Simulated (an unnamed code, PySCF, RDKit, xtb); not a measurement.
**C5H10BP: which of the isomers drawn lies lowest?**

Which of a sample of isomers of C5H10BP is the most stable in the gas at 298.15 K, and what are its properties? The sample is small against all isomers, and the most stable one of this formula need not be in it.

Plan: many cheap relaxations first (GFN2-xTB), then density-functional screening, relaxation at B3LYP-D3(BJ)/def2-SVP, vibrations (at GFN2-xTB) and a final energy. The numbers are computed, not measured.

## (1) Candidates

Isomers were taken from a list of plausible structures; this is a sample, not all of them. That gives 12 candidates.

| label | SMILES | spin |
| --- | --- | --- |
| c211 | CC#CB(P)CC | singlet |
| c347 | C=C[C@@H]1C[C@H]1BP | singlet |
| c367 | C=CC(BP)C=C | singlet |
| c390 | C#CCB(P)CC | singlet |
| c437 | [BH3-][P+]1(CC#C)CC1 | singlet |
| c784 | C=C/C=C(/C)BP | singlet |
| c811 | CCCC#CBP | singlet |
| c824 | [BH3-][P@@H+]1C(C)=C1C=C | singlet |
| c862 | [BH3-][P@+]1(C)C=C1C=C | singlet |
| c923 | PBC12CC(C1)C2 | singlet |
| c941 | CC#CCB(C)P | singlet |
| c960 | CB(C)[P@]1C=C1C | singlet |

Candidates are built by distance geometry, with a force field where one applies, in up to four conformers (letters a to d).

## (2) Cheap relaxation of all starts

All 36 starts are relaxed the same way. One of them, c960a (taken from a list of plausible isomers, embedded by distance geometry and UFF), in full:

start.xyz reads:

```xyz
17
c960a
C     -0.666587     0.440512    -2.334056
C      1.679914     0.426036    -0.937224
C     -1.828850     0.691756     0.800637
C     -0.561325     0.648256     1.556244
C      0.283397     1.379359     2.516446
B      0.099439     0.133145    -1.002649
P     -0.745608    -0.654452     0.480417
H     -0.196650    -0.115672    -3.182418
H     -1.761489     0.166339    -2.247268
H     -0.590529     1.518416    -2.548371
H      1.936697     1.134187    -0.077556
H      2.103470     0.888560    -1.852168
H      2.232465    -0.493852    -0.721763
H     -2.734412     1.157299     0.529183
H      1.234755     0.820868     2.683970
H     -0.210152     1.512060     3.511796
H      0.562334     2.405023     2.113001
```

Command:

```bash
$ xtb start.xyz --gfn 2 --opt
```

What it wrote, cut to the lines that bear on the results:

```text
* xtb version 6.7.1
[...]
          :  # basis functions                  44          :
[...]
          :  # electrons                        38          :
[...]
          :  Hamiltonian                  GFN2-xTB          :
[...]
          :  net charge                          0          :
          :  unpaired electrons                  0          :
[...]
   *** convergence criteria satisfied after 13 iterations ***
[...]
   *** GEOMETRY OPTIMIZATION CONVERGED AFTER 57 ITERATIONS ***
[...]
   *** convergence criteria satisfied after 3 iterations ***
[...]
         ::                     SUMMARY                     ::
         :::::::::::::::::::::::::::::::::::::::::::::::::::::
         :: total energy             -19.445979800680 Eh    ::
         :: gradient norm              0.000466183593 Eh/a0 ::
         :: HOMO-LUMO gap              2.597786579686 eV    ::
         ::.................................................::
         :: SCC energy               -19.748149927916 Eh    ::
         :: -> isotropic ES            0.025724006345 Eh    ::
         :: -> anisotropic ES          0.004091797791 Eh    ::
         :: -> anisotropic XC          0.013149210017 Eh    ::
         :: -> dispersion             -0.011522540093 Eh    ::
         :: repulsion energy           0.302170127236 Eh    ::
         :: add. restraining           0.000000000000 Eh    ::
         :: total charge              -0.000000000000 e     ::
         :::::::::::::::::::::::::::::::::::::::::::::::::::::
[...]
        19        2.0000           -0.3396065              -9.2412 (HOMO)
        20                         -0.2441396              -6.6434 (LUMO)
[...]
          | TOTAL ENERGY              -19.445979800680 Eh   |
          | GRADIENT NORM               0.000466183593 Eh/α |
          | HOMO-LUMO GAP               2.597786579686 eV   |
           -------------------------------------------------
[...]
```

## (3) What the search left

36 of the 36 relaxations converged; 9 ended on a minimum already found. 27 distinct structures remain, the lowest 22 here:

| label | start | SMILES after | spin | energy (kcal/mol) |
| --- | --- | --- | --- | --- |
| c811d | drawn | CCCC#CBP | singlet | 0.0 |
| c347a | drawn | C=C[C@@H]1C[C@H]1BP | singlet | 0.1 |
| c811b | drawn | CCCC#CBP | singlet | 0.2 |
| c784c | drawn | C=C/C=C(/C)BP | singlet | 1.2 |
| c784b | drawn | C=C/C=C(/C)BP | singlet | 1.6 |
| c784d | drawn | C=C/C=C(/C)BP | singlet | 3.1 |
| c211b | drawn | CC#CB(P)CC | singlet | 4.3 |
| c211c | drawn | CC#CB(P)CC | singlet | 4.5 |
| c923b | drawn | PBC12CC(C1)C2 | singlet | 7.2 |
| c923a | drawn | PBC12CC(C1)C2 | singlet | 7.4 |
| c941d | drawn | CC#CCB(C)P | singlet | 9.3 |
| c941a | drawn | CC#CCB(C)P | singlet | 9.6 |
| c941b | drawn | CC#CCB(C)P | singlet | 9.7 |
| c941c | drawn | CC#CCB(C)P | singlet | 9.7 |
| c367c | drawn | C=CC(BP)C=C | singlet | 12.0 |
| c367a | drawn | C=CC(BP)C=C | singlet | 12.2 |
| c367b | drawn | C=CC(BP)C=C | singlet | 12.2 |
| c367d | drawn | C=CC(BP)C=C | singlet | 13.7 |
| c390a | drawn | C#CCB(P)CC | singlet | 17.4 |
| c390b | drawn | C#CCB(P)CC | singlet | 17.6 |
| c390c | drawn | C#CCB(P)CC | singlet | 17.8 |
| c390d | drawn | C#CCB(P)CC | singlet | 18.5 |

## (4) Single points on the low minima

A choice of the minima (the low ones first, few conformers of a pattern, up to a cap) and the lowest that fell apart get a single point at r2SCAN-D4/def2-SVP on the tight-binding geometry, and one at HF/STO-3G for comparison. The lowest singlets are also tried as triplets at the same geometry (label ending in t). Within 30 kcal/mol but not screened, among others: c784d, c941b, c941c, c367b, c367d, c390c, c390d, c437a, c824a, c960a and 1 more. The first, c811d:

input.yaml reads:

```yaml
crystal:
  periodic: [false, false, false]
  atoms:
    - symbol: C
      position_ang: [-0.753795, -0.922769, 3.094241]
    - symbol: C
      position_ang: [-1.260914, 0.431243, 2.615247]
    - symbol: C
      position_ang: [-1.939879, 0.324005, 1.243913]
    - symbol: C
      position_ang: [-1.012678, -0.086957, 0.214376]
    - symbol: C
      position_ang: [-0.217198, -0.436311, -0.629524]
    - symbol: B
      position_ang: [0.784950, -0.852367, -1.652000]
    - symbol: P
      position_ang: [2.585837, -1.066912, -1.151953]
    - symbol: H
      position_ang: [-0.043085, -1.332605, 2.379516]
    - symbol: H
      position_ang: [-0.260057, -0.827255, 4.058383]
    - symbol: H
      position_ang: [-1.578614, -1.624964, 3.199060]
    - symbol: H
      position_ang: [-1.979045, 0.832346, 3.334230]
    - symbol: H
      position_ang: [-0.424887, 1.130904, 2.547739]
    - symbol: H
      position_ang: [-2.759642, -0.400107, 1.291648]
    - symbol: H
      position_ang: [-2.364345, 1.292155, 0.959499]
    - symbol: H
      position_ang: [0.453777, -1.158284, -2.734513]
    - symbol: H
      position_ang: [3.197871, -0.509391, -2.259930]
    - symbol: H
      position_ang: [2.754325, 0.040254, -0.340025]
basis:
  gaussian:
    orbitals: def2-SVP
hamiltonian:
  xc: {name: r2SCAN}
  dispersion: d4
scf:
  lower_state_search: off
```

Command:

```bash
$ dft run input.yaml --threads 4 --pin off --max-ram 7830MiB --events-out events.jsonl --progress --plain --runs-dir runs
```

What it wrote, cut to the lines that bear on the results:

```text
Warning: RAYON_NUM_THREADS=4 ignored (pool sized by the plan → 4); use --threads N
Functional definition: r2SCAN
  name "r2SCAN"
[...]
1731 factors; their error is unknown
[...]
mean field -15299.73403019 eV, -562.2548550771 hartree, gradient 9.0e-6 eV, S^2 0.000000; 0 other end points of the search recorded, 0 dependent functions left out
reference -15299.73404327 eV, -562.2548555581 hartree; 30, 30 occupied and 122, 122 virtual orbitals, 1731 factors
Total energy: -15299.83535040 eV, -562.2585785265 hartree
Checks for a lower state left out: stability, starts, cluster_reference, orbital_swaps, neighbouring_geometries, increment
```

It took 1.9 s on 4 threads of Arm Neoverse V1, shared host; peak memory 0.2 GiB.

Relative energies in kcal/mol, each column from its lowest structure that stays in one piece:

| label | SMILES | spin | GFN2-xTB | HF/STO-3G | r2SCAN-D4/def2-SVP |
| --- | --- | --- | --- | --- | --- |
| c211b | CC#CB(P)CC | singlet | 4.3 | 0.3 | 0.0 |
| c211c | CC#CB(P)CC | singlet | 4.5 | 0.0 | 0.1 |
| c784b | C=C/C=C(/C)BP | singlet | 1.6 | 22.6 | 2.5 |
| c784c | C=C/C=C(/C)BP | singlet | 1.2 | 23.7 | 3.8 |
| c941d | CC#CCB(C)P | singlet | 9.3 | 8.4 | 7.4 |
| c941a | CC#CCB(C)P | singlet | 9.6 | 8.6 | 8.3 |
| c347a | C=C[C@@H]1C[C@H]1BP | singlet | 0.1 | 19.6 | 9.4 |
| c811d | CCCC#CBP | singlet | 0.0 | 6.9 | 9.5 |
| c811b | CCCC#CBP | singlet | 0.2 | 6.5 | 9.8 |
| c367c | C=CC(BP)C=C | singlet | 12.0 | 35.3 | 16.1 |
| c390a | C#CCB(P)CC | singlet | 17.4 | 17.5 | 16.2 |
| c367a | C=CC(BP)C=C | singlet | 12.2 | 33.6 | 16.3 |
| c390b | C#CCB(P)CC | singlet | 17.6 | 17.7 | 16.4 |
| c923a | PBC12CC(C1)C2 | singlet | 7.4 | 15.9 | 31.5 |
| c923b | PBC12CC(C1)C2 | singlet | 7.2 | 15.9 | 31.5 |
| c437b | [BH3-][P+]1(CC#C)CC1 | singlet | 21.6 | 52.1 | 42.3 |
| c784bt | C=C/C=C(/C)BP | triplet | – | – | 56.1 |
| c211bt | CC#CB(P)CC | triplet | – | – | 74.6 |

Measured from c211b, GFN2-xTB misplaces c923b by 29 kcal/mol against r2SCAN-D4/def2-SVP, so minima dropped on its energies alone could hide the lowest isomer.

## (5) Third filter: density-functional geometries

6 candidates are relaxed at B3LYP-D3(BJ)/def2-SVP (chosen among the lowest in one piece, one conformer a pattern). The first, c211b:

input.yaml reads:

```yaml
crystal:
  periodic: [false, false, false]
  atoms:
    - {symbol: C, position_ang: [-3.553600, 0.169857, -0.965541]}
    - {symbol: C, position_ang: [-2.165885, 0.451398, -0.684077]}
    - {symbol: C, position_ang: [-1.005178, 0.685425, -0.435903]}
    - {symbol: C, position_ang: [1.046594, 0.758230, 1.264362]}
    - {symbol: C, position_ang: [2.559732, 0.924019, 1.401234]}
    - {symbol: B, position_ang: [0.445095, 0.967058, -0.187156]}
    - {symbol: P, position_ang: [1.453199, 1.749825, -1.592222]}
    - {symbol: H, position_ang: [-3.831604, 0.563253, -1.943586]}
    - {symbol: H, position_ang: [-4.188048, 0.624025, -0.204116]}
    - {symbol: H, position_ang: [-3.717003, -0.908129, -0.957584]}
    - {symbol: H, position_ang: [0.874957, 1.078425, -2.655721]}
    - {symbol: H, position_ang: [2.565934, 0.931974, -1.534914]}
    - {symbol: H, position_ang: [0.556442, 1.484916, 1.923157]}
    - {symbol: H, position_ang: [0.754835, -0.221153, 1.656830]}
    - {symbol: H, position_ang: [3.082813, 0.153248, 0.836529]}
    - {symbol: H, position_ang: [2.871203, 1.896029, 1.019497]}
    - {symbol: H, position_ang: [2.869524, 0.848890, 2.442418]}
basis:
  gaussian:
    orbitals: def2-SVP
relax:
  f_tol: 0.006
hamiltonian:
  xc: {name: B3LYP}
  dispersion: d3bj
scf:
  lower_state_search: "off"
```

Command:

```bash
$ dft run input.yaml --threads 4 --pin off --max-ram 7830MiB --events-out events.jsonl --progress --plain --runs-dir runs
```

What it wrote, cut to the lines that bear on the results:

```text
Warning: RAYON_NUM_THREADS=4 ignored (pool sized by the plan → 4); use --threads N
[...]
Functional definition: B3LYP
  name "B3LYP"
[...]
1720 factors; integrals over basis functions are off by at most 3.0e-4 eV
[...]
mean field -15305.51989482 eV, -562.4674816806 hartree, gradient 4.3e-6 eV, S^2 0.000000; 0 other end points of the search recorded, 0 dependent functions left out
[...]
Atom 13 at     0.778660    -0.281087     1.573190 Å, force    -0.000479    -0.000282    -0.000206 eV/Å
Atom 14 at     3.172620     0.251554     0.848009 Å, force     0.000625     0.000049    -0.000008 eV/Å
Atom 15 at     2.869459     1.975780     1.130926 Å, force     0.000571     0.000154     0.000094 eV/Å
Atom 16 at     2.862676     0.838475     2.494399 Å, force    -0.000570    -0.000069     0.000024 eV/Å
Dipole moment:    -0.327338    -0.228958     0.041145 e Å
Checks for a lower state left out: stability, starts, cluster_reference, orbital_swaps, neighbouring_geometries, increment
```

It took 26 s on 4 threads of Arm Neoverse V1, shared host; peak memory 0.39 GiB.

Energy change by step (eV): 0.0000, -0.1052, -0.1135, -0.1140, -0.1144, -0.1146, -0.1147, -0.1148, -0.1148, -0.1148, -0.1148.

After the run. Bond lengths: C1–C2 1.455 Å, C2–C3 1.222 Å, C4–C5 1.530 Å, C3–B6 1.516 Å, C4–B6 1.579 Å, B6–P7 1.915 Å, C1–H8 1.102 Å, C1–H9 1.103 Å, C1–H10 1.103 Å, P7–H11 1.422 Å, P7–H12 1.423 Å, C4–H13 1.109 Å, C4–H14 1.107 Å, C5–H15 1.102 Å, C5–H16 1.103 Å, C5–H17 1.102 Å. Some angles: C1–C2–C3 179.8°, C2–C3–B6 179.1°, C5–C4–B6 118.9°, C3–B6–C4 120.3°, C3–B6–P7 117.5°, C4–B6–P7 121.7°, C2–C1–H8 111.8°, C2–C1–H9 111.1°, C2–C1–H10 110.5°, C4–C5–H15 111.5°.

## (6) The relaxed candidates

| label | spin | r2SCAN-D4/def2-SVP (kcal/mol) | B3LYP-D3(BJ)/def2-SVP, relaxed (kcal/mol) | time |
| --- | --- | --- | --- | --- |
| c211b | singlet | 0.0 | 0.0 | 26 s |
| c784b | singlet | 2.5 | 0.5 | 35 s |
| c941d | singlet | 7.4 | 7.5 | 32 s |
| c811d | singlet | 9.5 | 8.8 | 54 s |
| c347a | singlet | 9.4 | 11.5 | 25 s |
| c367c | singlet | 16.1 | 14.1 | 35 s |

c211b: Bond lengths: C1–C2 1.455 Å, C2–C3 1.222 Å, C4–C5 1.530 Å, C3–B6 1.516 Å, C4–B6 1.579 Å, B6–P7 1.915 Å, C1–H8 1.102 Å, C1–H9 1.103 Å, C1–H10 1.103 Å, P7–H11 1.422 Å, P7–H12 1.423 Å, C4–H13 1.109 Å, C4–H14 1.107 Å, C5–H15 1.102 Å, C5–H16 1.103 Å, C5–H17 1.102 Å. Some angles: C1–C2–C3 179.8°, C2–C3–B6 179.1°, C5–C4–B6 118.9°, C3–B6–C4 120.3°, C3–B6–P7 117.5°, C4–B6–P7 121.7°, C2–C1–H8 111.8°, C2–C1–H9 111.1°, C2–C1–H10 110.5°, C4–C5–H15 111.5°.

c784b: Bond lengths: C1–C2 1.346 Å, C2–C3 1.451 Å, C3–C4 1.368 Å, C4–C5 1.513 Å, C4–B6 1.547 Å, B6–P7 1.894 Å, C1–H8 1.093 Å, C1–H9 1.095 Å, C2–H10 1.093 Å, C3–H11 1.100 Å, C5–H12 1.101 Å, C5–H13 1.104 Å, C5–H14 1.104 Å, B6–H15 1.205 Å, P7–H16 1.422 Å, P7–H17 1.421 Å. Some angles: C1–C2–C3 122.7°, C2–C3–C4 128.2°, C3–C4–C5 118.5°, C3–C4–B6 121.6°, C5–C4–B6 119.9°, C4–B6–P7 122.9°, C1–C2–H10 119.5°, C3–C2–H10 117.8°, C2–C1–H8 121.6°, C2–C1–H9 121.3°.

c941d: Bond lengths: C1–C2 1.459 Å, C2–C3 1.214 Å, C3–C4 1.463 Å, C4–B6 1.594 Å, C5–B6 1.569 Å, B6–P7 1.907 Å, C1–H8 1.103 Å, C1–H9 1.103 Å, C1–H10 1.103 Å, C4–H11 1.104 Å, C4–H12 1.103 Å, C5–H13 1.100 Å, C5–H14 1.104 Å, C5–H15 1.107 Å, P7–H16 1.423 Å, P7–H17 1.423 Å. Some angles: C1–C2–C3 178.8°, C2–C3–C4 175.3°, C3–C4–B6 102.5°, C4–B6–C5 119.4°, C4–B6–P7 118.8°, C5–B6–P7 121.6°, C2–C1–H8 111.3°, C2–C1–H9 111.4°, C2–C1–H10 111.4°, C3–C4–H11 110.3°.

c811d: Bond lengths: C1–C2 1.526 Å, C2–C3 1.541 Å, C3–C4 1.457 Å, C4–C5 1.225 Å, C5–B6 1.502 Å, B6–P7 1.897 Å, C1–H8 1.102 Å, C1–H9 1.101 Å, C1–H10 1.103 Å, C2–H11 1.103 Å, C2–H12 1.103 Å, C3–H13 1.106 Å, C3–H14 1.105 Å, B6–H15 1.207 Å, P7–H16 1.422 Å, P7–H17 1.422 Å. Some angles: C1–C2–C3 113.3°, C2–C3–C4 114.3°, C3–C4–C5 178.6°, C4–C5–B6 179.0°, C5–B6–P7 121.2°, C1–C2–H11 110.1°, C1–C2–H12 110.0°, C3–C2–H11 108.0°, C3–C2–H12 108.7°, C2–C1–H8 111.0°.

## (7) Vibrations and thermal terms

The lowest few in one piece go on as finalists (c367c drops out). In this search the thermal terms come from GFN2-xTB at its own nearest minimum. The first, c211b:

start.xyz reads:

```xyz
17
c211b
C     -3.601632     0.192599    -0.939463
C     -2.193545     0.451456    -0.681331
C     -1.010255     0.665736    -0.461368
C      1.071622     0.730909     1.232399
C      2.570193     0.960267     1.439242
B      0.461939     0.924917    -0.211214
P      1.477300     1.705338    -1.635617
H     -3.915048     0.574586    -1.924903
H     -4.239389     0.660443    -0.171028
H     -3.804421    -0.891445    -0.918204
H      0.937748     1.017743    -2.756693
H      2.695896     0.978894    -1.528679
H      0.485187     1.401125     1.893540
H      0.778660    -0.281087     1.573190
H      3.172620     0.251554     0.848009
H      2.869459     1.975780     1.130926
H      2.862676     0.838475     2.494399
```

Command:

```bash
$ xtb start.xyz --gfn 2 --ohess tight
```

What it wrote, cut to the lines that bear on the results:

```text
[...]
         ::                     SUMMARY                     ::
         :::::::::::::::::::::::::::::::::::::::::::::::::::::
         :: total energy             -19.476045032811 Eh    ::
         :: gradient norm              0.000115024731 Eh/a0 ::
         :: HOMO-LUMO gap              2.850982839011 eV    ::
         ::.................................................::
         :: SCC energy               -19.812826171824 Eh    ::
         :: -> isotropic ES            0.024970119059 Eh    ::
         :: -> anisotropic ES          0.003746763800 Eh    ::
         :: -> anisotropic XC          0.012822217603 Eh    ::
         :: -> dispersion             -0.010482220509 Eh    ::
         :: repulsion energy           0.336781139013 Eh    ::
         :: add. restraining           0.000000000000 Eh    ::
         :: total charge               0.000000000000 e     ::
         :::::::::::::::::::::::::::::::::::::::::::::::::::::
[...]
          | TOTAL ENERGY              -19.476045032813 Eh   |
          | TOTAL ENTHALPY            -19.332227236087 Eh   |
          | TOTAL FREE ENERGY         -19.380189026181 Eh   |
          | GRADIENT NORM               0.000114997869 Eh/α |
[...]
```

## (8) Zero-point energy and free-energy terms

As xtb prints them, at 298.15 K, with its own treatment of low modes:

| label | SMILES | spin | lowest mode (cm⁻¹) | zero-point (kcal/mol) | G − E (kcal/mol) |
| --- | --- | --- | --- | --- | --- |
| c211b | CC#CB(P)CC | singlet | 13i | 83.0 | 60.2 |
| c784b | C=C/C=C(/C)BP | singlet | 32 | 82.1 | 60.3 |
| c941d | CC#CCB(C)P | singlet | 19i | 82.1 | 59.0 |
| c811d | CCCC#CBP | singlet | 24 | 83.0 | 60.8 |
| c347a | C=C[C@@H]1C[C@H]1BP | singlet | 41 | 83.2 | 62.0 |

c211b, c941d keep an imaginary mode, a small one that points to a nearly free motion; the harmonic terms are rough for it.

## (9) The final energy

Single points at CCSD(T)/def2-SVP + MP2/def2-TZVPP - MP2/def2-SVP on the refined geometries decide the order.

c211b, CCSD(T)/def2-SVP:

input.yaml reads:

```yaml
crystal:
  periodic: [false, false, false]
  atoms:
    - {symbol: C, position_ang: [-3.601632, 0.192599, -0.939463]}
    - {symbol: C, position_ang: [-2.193545, 0.451456, -0.681331]}
    - {symbol: C, position_ang: [-1.010255, 0.665736, -0.461368]}
    - {symbol: C, position_ang: [1.071622, 0.730909, 1.232399]}
    - {symbol: C, position_ang: [2.570193, 0.960267, 1.439242]}
    - {symbol: B, position_ang: [0.461939, 0.924917, -0.211214]}
    - {symbol: P, position_ang: [1.477300, 1.705338, -1.635617]}
    - {symbol: H, position_ang: [-3.915048, 0.574586, -1.924903]}
    - {symbol: H, position_ang: [-4.239389, 0.660443, -0.171028]}
    - {symbol: H, position_ang: [-3.804421, -0.891445, -0.918204]}
    - {symbol: H, position_ang: [0.937748, 1.017743, -2.756693]}
    - {symbol: H, position_ang: [2.695896, 0.978894, -1.528679]}
    - {symbol: H, position_ang: [0.485187, 1.401125, 1.893540]}
    - {symbol: H, position_ang: [0.778660, -0.281087, 1.573190]}
    - {symbol: H, position_ang: [3.172620, 0.251554, 0.848009]}
    - {symbol: H, position_ang: [2.869459, 1.975780, 1.130926]}
    - {symbol: H, position_ang: [2.862676, 0.838475, 2.494399]}
basis:
  gaussian: {orbitals: def2-SVP}
correlation: {method: ccsd_t, frozen_orbitals: {B: 1, H: 0, P: 5, C: 1}}
```

Command:

```bash
$ dft run input.yaml --threads 4 --pin off --max-ram 7830MiB --events-out events.jsonl --progress --plain --runs-dir runs
```

What it wrote, cut to the lines that bear on the results:

```text
Warning: RAYON_NUM_THREADS=4 ignored (pool sized by the plan → 4); use --threads N
Functional definition: HF
  name "HF"
[...]
1559 factors; integrals over basis functions are off by at most 1.1e-3 eV
[...]
mean field -15246.06244984 eV, -560.2824608794 hartree, gradient 8.5e-7 eV, S^2 0.000000; 0 other end points of the search recorded, 0 dependent functions left out
11 core orbitals not correlated: weight in the atoms' cores, before any rotation towards them, 1.000 or more for the frozen orbitals, at most 0.000 for the correlated occupied ones
reference -15246.06244984 eV, -560.2824608794 hartree; 19, 19 occupied and 122, 122 virtual orbitals, 1559 factors
second order -23.97361677 eV of doubles, -0.00000000 eV of singles
cycle   1  -25.20576230 eV  change    -1.2e0 eV  update   1.2e-1
[...]
cycle  10  -26.12847921 eV  change    2.8e-5 eV  update   2.6e-5
perturbative correction -0.96366732 eV, -0.0354141209 hartree
Total energy: -15273.15459638 eV, -561.2780789008 hartree
```

Wall time 30 s (4 threads of Arm Neoverse V1, shared host); peak memory 1.4 GiB.

(Continued in part 2 of 2.)
